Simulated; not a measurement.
# TlH5: one candidate of a structure search

The task: take a trial cell of TlH5 to zero force and stress.

Method: DFT PBE, scalar-relativistic, plane waves, PAW.

**1. Starting point**

The structure is hexagonal, space group P6/mmm (No. 191). Conventional cell: a = 4.043 Å, b = 4.043 Å, c = 5.672 Å, α = 90.00°, β = 90.00°, γ = 120.00°. Tl (site symmetry 6/mmm) is surrounded by 2 H at 1.81 Å. Around H (site symmetry 6mm) lie 1 Tl at 1.81 Å. Around H (site symmetry mmm) lie 8 H at 2.02 to 2.27 Å.

As a file:

```
Tl H
1.0
     4.04311    0.00000    0.00000
    -2.02155    3.50143    0.00000
     0.00000    0.00000    5.67154
Tl H
1 5
Direct
  0.00000 0.00000 0.50000
  0.00000 0.00000 0.18078
  0.00000 0.00000 0.81922
  0.50000 0.00000 0.00000
  0.00000 0.50000 0.00000
  0.50000 0.50000 0.00000
```

A structure generator made this guess: random cell by space group and Wyckoff sites (P6/mmm, No. 191). Its size is a rough estimate.

**2. A first look at the guess**

Contents of input.yaml:

```yaml
crystal:
  lattice:
    - [4.0431069, 0.0, 0.0]
    - [-2.02155345, 3.50143328, 0.0]
    - [0.0, 0.0, 5.67153993]
  atoms:
    - { symbol: Tl, position: [0.0, 0.0, 0.5] }
    - { symbol: H, position: [0.0, 0.0, 0.18078328] }
    - { symbol: H, position: [0.0, 0.0, 0.81921672] }
    - { symbol: H, position: [0.5, 0.0, 0.0] }
    - { symbol: H, position: [0.0, 0.5, 0.0] }
    - { symbol: H, position: [0.5, 0.5, 0.0] }
basis:
  ecutwfc: 420
kpoints:
  mp_grid: { grid: [6, 6, 4] }
hamiltonian:
  xc: pbe
scf:
  occupations: { method: gaussian, width: 0.1 }
  lower_state_search: "off"
output:
  forces: true
  stress: true
  eigenvalues: true
```

On the command line:

```
$ dft run input.yaml --threads 1 --pin off --max-ram 2048MiB --backend cpu --events-out ev --progress --plain --runs-dir out
```

Log (excerpt; [...] marks lines left out):

```text
[...]
SCF converged after 6 iterations
Free energy (F): -11516.137034 eV
[...]
E sigma→0 (E₀):  -11516.132764 eV
Entropy (-TS):   -0.008541 eV (-1.423 meV/atom)
Fermi energy:    2.170298 eV
[...]
--- Forces (eV/Å), atoms counted from 1 ---
  atom   1  Tl     0.00000000     0.00000000     0.00000000
  atom   2  H      0.00000000     0.00000000     0.42967062
  atom   3  H      0.00000000    -0.00000000    -0.42967062
  atom   4  H     -0.00000000     0.00000000     0.00000000
  atom   5  H      0.00000000     0.00000000     0.00000000
  atom   6  H     -0.00000000     0.00000000     0.00000000
[...]
--- Stress (GPa, compression-positive) ---
       -8.121166       0.000000       0.000000
        0.000000      -8.121166       0.000000
        0.000000       0.000000      -6.104826
  P = ⅓ Tr σ = -7.4491 GPa (-74.491 kbar)
--- Band table (eV; the first three rows and the last of 21) ---
  k-point 0: bands = ["-10.2667", "-9.7857", "-9.7857", "-9.6335", "-9.6335", "-6.2890", "-2.2803", "-1.2526", "4.1213", "4.4325", "4.4325", "7.3832", "7.3832", "8.8935", "11.0807"]
[...]
```

Wall time 1.6 s (1 thread of Arm Neoverse V1, shared host); peak memory 0.31 GiB.

The probe gives pressure -7.4 GPa, largest force 0.43 eV/Å, gap on this mesh none (metal). A guess like this is first relaxed loosely on the coarse mesh.

**3. Rough relaxation on the coarse mesh**

input.yaml: that of step 2 with these lines changed.

```diff
@@ -25 +25,6 @@
   eigenvalues: true
+relax:
+  adjacent_minimum: "off"
+  f_tol: 0.04
+  max_steps: 70
+  cell: { stress_tol: 0.4 }
```

On the command line:

```
$ dft run input.yaml --threads 1 --pin off --max-ram 2048MiB --backend cpu --events-out ev --progress --plain --runs-dir out
```

Log:

```text
Warning: RAYON_NUM_THREADS=1 ignored (pool sized by the plan → 1); use --threads N
Engine: dft, aarch64-unknown-linux-gnu
Pseudopotentials: kind: paw
Pseudopotential: Tl, paw, valence charge 13, recommended cutoff 420 eV (normal), Tl.paw
Pseudopotential: H, paw, valence charge 1, recommended cutoff 420 eV (normal), H.paw
Functional definition: PBE
  parameter kappa = 0.804
  parameter beta = 0.06672455060314922
  exchange = pbe_x(kappa = kappa, mu = beta*pi^2/3)
  correlation = pbe_c(beta = beta)
Crystal: 6 atoms, lattice volume = 80.290 Å³
Basis set: ecut = 420 eV, 1567 PW (Γ), exchange–correlation on 60×60×80 points (8 copies of the dense FFT grid, shifted against one another)
Bands: 15, of which v1, the nominal top of the filled ones, is band 9 counted from 1 (8 counted from 0)
Symmetry: 24 space group operations
Space group: P6/mmm (ITA 191), of the structure as read, at distance tolerance 4.3e-5 Å
k-points: 21 of 144
Non-local potential: Tl, projectors of the file, l = 0: 2, l = 1: 2, l = 2: 2, l = 3: 1
Non-local potential: H, projectors of the file, l = 0: 2, l = 1: 1
PAW form: soft (Blöchl's): semilocal exchange-correlation on the pseudo side does not see the compensation charge
PAW one-centre angular grid: Tl, 590 points (default); XC on 64 Gauss nodes
PAW one-centre angular grid: H, 110 points (default); XC on 64 Gauss nodes
Initial density: superposition of atomic densities (neutral atoms: chi_scale 0, normalization atom), corrected by the library's trained network
Initial wavefunctions: pseudopotential atomic-orbital guess
Functional: x = pbe(κ = 0.804, μ = 0.2195149727645171), c = pbe(β = 0.06672455060314922)
SCF iter   1: F=—  HF=-11516.139175 eV  |F-HF|=—  |Δ(HF+E_count)|=         —  Δρ=7.17e-3  dr2=4.10e-2  ethr=1.77e-3  ⟨swp⟩=6.0  Hψ=1759  notcnv=0
preconditioner: auto → Kerker (q_TF=auto, 2.126 Å⁻¹)  [metal: Δε(μ)=0.078 eV  Ē_g=12.442 eV  σ=0.100 eV  W_gap=0.42  n_scr=20 (ndim 8)  ℏωp=17.6 eV  f_vac=0.000  D(μ)=2.23/eV (n_scr^D=22)]
SCF iter   2: F=—  HF=-11516.138369 eV  |F-HF|=—  |Δ(HF+E_count)|=   8.06e-4  Δρ=4.17e-3  dr2=1.46e-2  ethr=2.28e-4  ⟨swp⟩=1.0  Hψ=483  notcnv=0
SCF iter   3: F=—  HF=-11516.136927 eV  |F-HF|=—  |Δ(HF+E_count)|=   1.44e-3  Δρ=3.96e-4  dr2=1.34e-4  ethr=8.13e-5  ⟨swp⟩=2.1  Hψ=348  notcnv=0
SCF iter   4: F=—  HF=-11516.137006 eV  |F-HF|=—  |Δ(HF+E_count)|=   7.87e-5  Δρ=1.47e-4  dr2=1.97e-5  ethr=7.45e-7  ⟨swp⟩=2.1  Hψ=387  notcnv=0
SCF iter   5: F=—  HF=-11516.137033 eV  |F-HF|=—  |Δ(HF+E_count)|=   2.69e-5  Δρ=3.22e-5  dr2=2.08e-6  ethr=1.09e-7  ⟨swp⟩=2.0  Hψ=374  notcnv=0
SCF iter   6: F=-11516.137034 eV  HF=-11516.137034 eV  |F-HF|=2.87e-8  |Δ(HF+E_count)|=   1.37e-6  Δρ=8.17e-6  dr2=5.39e-8  ethr=5.56e-10  ⟨swp⟩=7.5  Hψ=1627  notcnv=0
SCF 1 converged in 6 iterations: F = -11516.137034 eV  dr2 = 5.39e-8
relax step   1: F+E_penalty+E_count = -11516.13703418 eV  Δ(F+E_penalty+E_count) = +0.000e0 eV  max|allowed force component| = 4.297e-1 eV/Å  Δτ_max = 0.0000 Å  P = -7.449 GPa  Ω = 80.290 Å³  (6 SCF iters, dr2 threshold 1.00e-7 eV, accepted)
Crystal: 6 atoms, lattice volume = 71.069 Å³
Basis set: ecut = 420 eV, 1399 PW (Γ), exchange–correlation on 60×60×80 points (8 copies of the dense FFT grid, shifted against one another)
Initial density: handed on by an earlier stage of this run
Initial wavefunctions: those handed on with the density
iter 1 solved again at ethr=8.41e-4 eV; its pass at ethr=3.10e-3 eV (dr2=1.51e-1 eV) is discarded
SCF iter   1: F=—  HF=-11516.622365 eV  |F-HF|=—  |Δ(HF+E_count)|=         —  Δρ=8.57e-3  dr2=1.53e-1  ethr=8.41e-4  ⟨swp⟩=1.0  Hψ=2214  notcnv=0
preconditioner: auto → none  [metal: Δε(μ)=0.048 eV  Ē_g=12.940 eV  σ=0.100 eV  W_gap=0.26  n_scr=8 (ndim 8)  ℏωp=18.7 eV  f_vac=0.000  D(μ)=3.26/eV (n_scr^D=22)]
SCF iter   2: F=—  HF=-11516.608715 eV  |F-HF|=—  |Δ(HF+E_count)|=   1.36e-2  Δρ=4.17e-3  dr2=4.60e-2  ethr=8.41e-4  ⟨swp⟩=1.9  Hψ=353  notcnv=0
SCF iter   3: F=—  HF=-11516.602947 eV  |F-HF|=—  |Δ(HF+E_count)|=   5.77e-3  Δρ=1.94e-3  dr2=2.50e-3  ethr=2.55e-4  ⟨swp⟩=1.0  Hψ=403  notcnv=0
SCF iter   4: F=—  HF=-11516.602697 eV  |F-HF|=—  |Δ(HF+E_count)|=   2.49e-4  Δρ=4.10e-4  dr2=8.15e-5  ethr=1.39e-5  ⟨swp⟩=1.7  Hψ=372  notcnv=0
SCF iter   5: F=—  HF=-11516.602733 eV  |F-HF|=—  |Δ(HF+E_count)|=   3.53e-5  Δρ=1.12e-4  dr2=6.03e-6  ethr=4.53e-7  ⟨swp⟩=2.5  Hψ=501  notcnv=0
SCF iter   6: F=—  HF=-11516.602740 eV  |F-HF|=—  |Δ(HF+E_count)|=   6.82e-6  Δρ=1.71e-5  dr2=1.05e-6  ethr=3.33e-9  ⟨swp⟩=8.1  Hψ=1612  notcnv=0
SCF iter   7: F=-11516.602739 eV  HF=-11516.602739 eV  |F-HF|=3.87e-8  |Δ(HF+E_count)|=   1.34e-7  Δρ=5.25e-6  dr2=4.98e-8  ethr=3.33e-9  ⟨swp⟩=4.2  Hψ=822  notcnv=0
SCF 2 converged in 7 iterations: F = -11516.602739 eV  dr2 = 4.98e-8
relax step   2: F+E_penalty+E_count = -11516.60273938 eV  Δ(F+E_penalty+E_count) = -4.657e-1 eV  max|allowed force component| = 2.644e-2 eV/Å  Δτ_max = 0.0316 Å  P = -6.239 GPa  Ω = 71.069 Å³  energy of the carried Pulay correction = +6.963e-3 eV  (7 SCF iters, dr2 threshold 6.00e-7 eV, accepted)
Crystal: 6 atoms, lattice volume = 64.153 Å³
Basis set: ecut = 420 eV, 1243 PW (Γ), exchange–correlation on 60×60×80 points (8 copies of the dense FFT grid, shifted against one another)
iter 1 solved again at ethr=1.40e-3 eV; its pass at ethr=3.10e-3 eV (dr2=2.53e-1 eV) is discarded
SCF iter   1: F=—  HF=-11517.105854 eV  |F-HF|=—  |Δ(HF+E_count)|=         —  Δρ=9.06e-3  dr2=2.55e-1  ethr=1.40e-3  ⟨swp⟩=1.0  Hψ=2292  notcnv=0
preconditioner: auto → none  [insulator: Δε(μ)=0.150 eV  Ē_g=13.357 eV  σ=0.100 eV  W_gap=0.52  n_scr=8 (ndim 8)  ℏωp=19.7 eV  f_vac=0.000  D(μ)=0.61/eV (n_scr^D=2)  ε∞_Penn≈3.2]
SCF iter   2: F=—  HF=-11517.169344 eV  |F-HF|=—  |Δ(HF+E_count)|=   6.35e-2  Δρ=1.71e-2  dr2=8.07e-1  ethr=1.40e-3  ⟨swp⟩=2.6  Hψ=511  notcnv=0  recentre
SCF iter   3: F=—  HF=-11517.055622 eV  |F-HF|=—  |Δ(HF+E_count)|=   1.14e-1  Δρ=3.71e-3  dr2=3.72e-2  ethr=1.40e-3  ⟨swp⟩=2.0  Hψ=555  notcnv=0  defer=25
SCF iter   4: F=—  HF=-11517.057427 eV  |F-HF|=—  |Δ(HF+E_count)|=   1.80e-3  Δρ=4.82e-3  dr2=5.79e-2  ethr=2.06e-4  ⟨swp⟩=1.7  Hψ=311  notcnv=0  defer=25
SCF iter   5: F=—  HF=-11517.053127 eV  |F-HF|=—  |Δ(HF+E_count)|=   4.30e-3  Δρ=2.44e-3  dr2=1.50e-2  ethr=2.06e-4  ⟨swp⟩=1.0  Hψ=318  notcnv=0  defer=25
SCF iter   6: F=—  HF=-11517.051855 eV  |F-HF|=—  |Δ(HF+E_count)|=   1.27e-3  Δρ=1.09e-3  dr2=2.91e-3  ethr=8.34e-5  ⟨swp⟩=1.0  Hψ=289  notcnv=0  defer=25
SCF iter   7: F=—  HF=-11517.051558 eV  |F-HF|=—  |Δ(HF+E_count)|=   2.97e-4  Δρ=2.37e-4  dr2=1.32e-4  ethr=1.62e-5  ⟨swp⟩=1.0  Hψ=325  notcnv=0  defer=25
SCF iter   8: F=—  HF=-11517.051545 eV  |F-HF|=—  |Δ(HF+E_count)|=   1.27e-5  Δρ=4.91e-5  dr2=5.36e-6  ethr=7.33e-7  ⟨swp⟩=1.0  Hψ=329  notcnv=0  defer=25
SCF iter   9: F=-11517.051544 eV  HF=-11517.051544 eV  |F-HF|=1.41e-7  |Δ(HF+E_count)|=   5.62e-7  Δρ=7.77e-6  dr2=1.66e-7  ethr=3.33e-9  ⟨swp⟩=8.8  Hψ=1515  notcnv=0
SCF 3 converged in 9 iterations: F = -11517.051544 eV  dr2 = 1.66e-7
relax step   3: F+E_penalty+E_count = -11517.05154436 eV  Δ(F+E_penalty+E_count) = -4.488e-1 eV  max|allowed force component| = 1.001e-1 eV/Å  Δτ_max = 0.0107 Å  P = -6.078 GPa  Ω = 64.153 Å³  energy of the carried Pulay correction = +1.277e-2 eV  (9 SCF iters, dr2 threshold 6.00e-7 eV, accepted)
[... from here on, the SCF cycles and remarks between the steps are left out ...]
relax step   4: F+E_penalty+E_count = -11517.54888128 eV  Δ(F+E_penalty+E_count) = -4.973e-1 eV  max|allowed force component| = 1.345e-1 eV/Å  Δτ_max = 0.0264 Å  P = -5.373 GPa  Ω = 58.165 Å³  energy of the carried Pulay correction = +1.827e-2 eV  (7 SCF iters, dr2 threshold 6.00e-7 eV, accepted)
relax step   5: F+E_penalty+E_count = -11517.99610705 eV  Δ(F+E_penalty+E_count) = -4.472e-1 eV  max|allowed force component| = 1.105e-1 eV/Å  Δτ_max = 0.0416 Å  P = -3.115 GPa  Ω = 52.977 Å³  energy of the carried Pulay correction = +2.343e-2 eV  (6 SCF iters, dr2 threshold 6.00e-7 eV, accepted)
relax step   6: F+E_penalty+E_count = -11518.21567665 eV  Δ(F+E_penalty+E_count) = -2.196e-1 eV  max|allowed force component| = 8.490e-2 eV/Å  Δτ_max = 0.0609 Å  P = +2.297 GPa  Ω = 48.342 Å³  energy of the carried Pulay correction = +2.840e-2 eV  (6 SCF iters, dr2 threshold 6.00e-7 eV, accepted)
relax step   7: F+E_penalty+E_count = -11518.27221224 eV  Δ(F+E_penalty+E_count) = -5.654e-2 eV  max|allowed force component| = 1.243e-1 eV/Å  Δτ_max = 0.0770 Å  P = +0.807 GPa  Ω = 50.895 Å³  energy of the carried Pulay correction = +2.562e-2 eV  (6 SCF iters, dr2 threshold 6.00e-7 eV, accepted)
relax step   8: F+E_penalty+E_count = -11518.29252350 eV  Δ(F+E_penalty+E_count) = -2.031e-2 eV  max|allowed force component| = 3.722e-1 eV/Å  Δτ_max = 0.1127 Å  P = +1.943 GPa  Ω = 53.353 Å³  energy of the carried Pulay correction = +2.305e-2 eV  (6 SCF iters, dr2 threshold 6.00e-7 eV, accepted)
relax step   9: F+E_penalty+E_count = -11518.30771196 eV  Δ(F+E_penalty+E_count) = -1.519e-2 eV  max|allowed force component| = 7.222e-2 eV/Å  Δτ_max = 0.0298 Å  P = -0.972 GPa  Ω = 56.370 Å³  energy of the carried Pulay correction = +2.001e-2 eV  (6 SCF iters, dr2 threshold 6.00e-7 eV, accepted)
relax step  10: F+E_penalty+E_count = -11518.31129676 eV  Δ(F+E_penalty+E_count) = -3.585e-3 eV  max|allowed force component| = 2.087e-2 eV/Å  Δτ_max = 0.0053 Å  P = +0.204 GPa  Ω = 55.416 Å³  energy of the carried Pulay correction = +2.096e-2 eV  (6 SCF iters, dr2 threshold 6.00e-7 eV, accepted)
relax step  11: F+E_penalty+E_count = -11518.31773110 eV  Δ(F+E_penalty+E_count) = -6.434e-3 eV  max|allowed force component| = 1.733e-2 eV/Å  Δτ_max = 0.0000 Å  P = +0.330 GPa  Ω = 55.416 Å³  stress off target by 6.76e-1 GPa  SCF on the basis re-selected at this cell (its energy is not comparable with the rows above)  (6 SCF iters)
relax step  12: F+E_penalty+E_count = -11518.31830494 eV  Δ(F+E_penalty+E_count) = -5.738e-4 eV  max|allowed force component| = 5.265e-3 eV/Å  Δτ_max = 0.0119 Å  P = +0.062 GPa  Ω = 56.036 Å³  energy of the carried Pulay correction = -6.656e-4 eV  (6 SCF iters, dr2 threshold 6.00e-7 eV, accepted)
iter 1 solved again at ethr=1.49e-7 eV; its pass at ethr=3.10e-3 eV (dr2=2.68e-5 eV) is discarded
SCF iter   1: F=—  HF=-11518.319009 eV  |F-HF|=—  |Δ(HF+E_count)|=         —  Δρ=9.66e-5  dr2=1.98e-7  ethr=1.49e-7  ⟨swp⟩=3.6  Hψ=2618  notcnv=0
preconditioner: auto → none  [insulator: Δε(μ)=0.525 eV  Ē_g=14.585 eV  σ=0.100 eV  W_gap=0.83  n_scr=4 (ndim 8)  ℏωp=21.0 eV  f_vac=0.000  D(μ)=0.59/eV (n_scr^D=2)  ε∞_Penn≈3.1]
SCF iter   2: F=—  HF=-11518.319092 eV  |F-HF|=—  |Δ(HF+E_count)|=   8.35e-5  Δρ=4.83e-5  dr2=4.67e-8  ethr=1.10e-9  ⟨swp⟩=2.3  Hψ=491  notcnv=0
SCF iter   3: F=—  HF=-11518.319113 eV  |F-HF|=—  |Δ(HF+E_count)|=   2.08e-5  Δρ=4.57e-6  dr2=5.60e-9  ethr=2.60e-10  ⟨swp⟩=2.0  Hψ=395  notcnv=0
iter 4 did not close the SCF: its close was put off for the readings that it lacked (scf_convergence_deferred on its scf_iter line)
SCF iter   4: F=-11518.319113 eV  HF=-11518.319113 eV  |F-HF|=2.31e-10  |Δ(HF+E_count)|=   1.35e-7  Δρ=3.94e-7  dr2=3.46e-11  ethr=3.11e-11  ⟨swp⟩=2.7  Hψ=492  notcnv=0
iter 5 did not close the SCF: its close was put off for the readings that it lacked (scf_convergence_deferred on its scf_iter line)
SCF iter   5: F=-11518.319113 eV  HF=-11518.319113 eV  |F-HF|=1.46e-11  |Δ(HF+E_count)|=  2.16e-10  Δρ=1.23e-7  dr2=3.02e-12  ethr=1.00e-12  ⟨swp⟩=1.3  Hψ=351  notcnv=0
SCF iter   6: F=-11518.319113 eV  HF=-11518.319113 eV  |F-HF|=1.27e-11  |Δ(HF+E_count)|=  1.46e-11  Δρ=1.29e-8  dr2=6.22e-14  ethr=1.00e-12  ⟨swp⟩=2.2  Hψ=983  notcnv=0
SCF 13 converged in 6 iterations: F = -11518.319113 eV  dr2 = 6.22e-14
relax step  13: F+E_penalty+E_count = -11518.31911308 eV  Δ(F+E_penalty+E_count) = -8.081e-4 eV  max|allowed force component| = 5.400e-3 eV/Å  Δτ_max = 0.0000 Å  P = +0.069 GPa  Ω = 56.036 Å³  stress off target by 1.93e-1 GPa  SCF on the basis re-selected at this cell (its energy is not comparable with the rows above)  (6 SCF iters)
basis re-selected at this cell: Δ(F+E_penalty+E_count) = -8.081e-4 eV, ΔP = +0.007 GPa vs the last step (what re-selecting the basis moved, of the pressure what is left beyond the Pulay correction that the steps carried, after the strain that the cell walked since its last selection, with what the two solves' SCF thresholds leave and, on support functions, any second-order correction that the steps lacked; it is no measure of the basis error at this ecutwfc). This SCF's stress stands 1.93e-1 GPa from its target on what of the cell is left free (relax.cell.stress_tol is 4.00e-1 GPa) and its largest allowed force component is 5.40e-3 eV/Å (relax.f_tol is 4.00e-2 eV/Å): within both
SCF converged after 6 iterations
Free energy (F): -11518.319113 eV
Harris-Foulkes:  -11518.319113 eV  (|F-HF|=1.27e-11)
Internal energy: -11518.316168 eV  (E = F + TS)
E sigma→0 (E₀):  -11518.317641 eV
Entropy (-TS):   -0.002945 eV (-0.491 meV/atom)
Fermi energy:    4.770600 eV
--- Per-component energies (eV) ---
  E_band       = -71.364814
  E_kinetic    = 395.478809
  E_local      = -1500.545870  (includes V_loc(G=0)·N_el)
  E_nonlocal   = 322.297040
  E_hartree    = 592.877458
  E_xc         = -271.703595
  E_vxc        = -195.663456  (∫ρ·V_xc dr)
  E_paw        = -10168.285957  (= ΣΔE_a)
  E_vpaw       = -278.681578  (= ΣTr[D̂ρ^β])
  E_aug_tail   = -0.004670  (compensation charges beyond the density's cutoff)
  E_ewald      = -888.429382
  E_smearing   = -0.002945  (= −TS)
  E_closure    = 0.000000  (closes the sum)
  Σ components = -11518.319113   (vs F -11518.319113, Δ=0.00e0)
--- Forces (eV/Å), atoms counted from 1 ---
  atom   1  Tl    -0.00000000     0.00000000     0.00000000
  atom   2  H     -0.00000000    -0.00000000     0.00539969
  atom   3  H      0.00000000     0.00000000    -0.00539969
  atom   4  H      0.00000000    -0.00000000     0.00000000
  atom   5  H      0.00000000     0.00000000     0.00000000
  atom   6  H      0.00000000     0.00000000     0.00000000
  max |Σ_I F_I| component: 1.15e-31 eV/Å
--- Stress (GPa, compression-positive) ---
        0.006282      -0.000000       0.000000
       -0.000000       0.006282      -0.000000
        0.000000      -0.000000       0.193075
  P = ⅓ Tr σ = 0.0685 GPa (0.685 kbar)
--- Band table (eV; the first three rows and the last of 21) ---
  k-point 0: bands = ["-8.2861", "-7.3003", "-7.3003", "-6.7229", "-6.7229", "-6.0393", "-3.5638", "-0.8531", "7.4374", "10.8082", "11.5845", "11.5845", "14.2441", "17.3702", "17.3702"]
  k-point 1: bands = ["-8.2780", "-7.3003", "-7.3003", "-6.7229", "-6.7229", "-5.9478", "-3.9756", "-0.2089", "6.2475", "11.5842", "11.5842", "11.8062", "14.6208", "17.4397", "17.4397"]
  k-point 2: bands = ["-8.2700", "-7.3003", "-7.3003", "-6.7229", "-6.7229", "-5.8296", "-4.3371", "0.4510", "5.2598", "11.5835", "11.5835", "12.3632", "15.2668", "17.5163", "17.5163"]
  k-point 20: bands = ["-7.7654", "-7.1818", "-7.1818", "-7.0291", "-7.0291", "-0.1006", "1.3151", "1.6040", "1.6040", "5.3379", "5.3379", "7.5039", "9.2102", "13.2383", "13.2383"]
--- Relaxed structure (11 steps of the walk, 11 accepted, 2 SCFs on fresh bases) ---
  F+E_penalty+E_count = -11518.31911308 eV   max|allowed force component| = 5.400e-3 eV/Å   (the final SCF, on the basis selected at the relaxed cell)
  cell:  # Å, volume = 56.0358 Å³
    - [3.0723817028612084, 1.3860613235343075e-32, -1.540235263482508e-32]
    - [-1.5361908514306042, 2.6607606048002994, -2.0402579912078655e-18]
    - [-1.5866850010497102e-32, -3.3047622873330976e-18, 6.854642003339847]
  atoms:
    - { symbol: Tl, position: [-4.81482486096809e-35, -9.62964972193618e-35, 0.4999999999999999] }
    - { symbol: H, position: [1.0780974757439151e-18, 2.15619495148783e-18, 0.25272385538124265] }
    - { symbol: H, position: [-1.0780974757439151e-18, -2.1561949514878302e-18, 0.7472761446187571] }
    - { symbol: H, position: [0.5, 7.877437512534392e-36, -4.0781950990085727e-19] }
    - { symbol: H, position: [-3.456852646597335e-37, 0.5, -4.0781950990085727e-19] }
    - { symbol: H, position: [0.5, 0.5, -4.0781950990085722e-19] }
```

Wall time 23 s (1 thread of Arm Neoverse V1, shared host); peak memory 0.33 GiB.

The steps of the relaxation:

```csv
step,E - E(step 1) (eV/cell),largest force component (eV/Å),pressure (GPa),volume (Å³)
1,0.0000,0.4297,-7.45,80.29
2,-0.4657,0.0264,-6.24,71.07
3,-0.9145,0.1001,-6.08,64.15
4,-1.4118,0.1345,-5.37,58.16
5,-1.8591,0.1105,-3.11,52.98
6,-2.0786,0.0849,2.30,48.34
7,-2.1352,0.1243,0.81,50.89
8,-2.1555,0.3722,1.94,53.35
9,-2.1707,0.0722,-0.97,56.37
10,-2.1743,0.0209,0.20,55.42
11,-2.1807,0.0173,0.33,55.42
12,-2.1813,0.0053,0.06,56.04
13,-2.1821,0.0054,0.07,56.04
```

Step 1 is the start. Steps 11, 13 each repeat the geometry before them on a plane-wave basis chosen anew, so the energy can jump there without any move.

|  | before | after | change |
| --- | --- | --- | --- |
| a (Å) | 4.043 | 3.072 | -24.0 % |
| b (Å) | 4.043 | 3.072 | -24.0 % |
| c (Å) | 5.672 | 6.855 | +20.9 % |
| volume (Å³/atom) | 13.38 | 9.34 | -30.2 % |
| shortest distance (Å) | 1.810 | 1.536 | -15.1 % |
| space group (0.01 Å) | P6/mmm | P6/mmm | same |

Forces and stress were held to the start's 24 operations: a distortion of lower symmetry was not tested.

(Continued in part 2 of 2.)
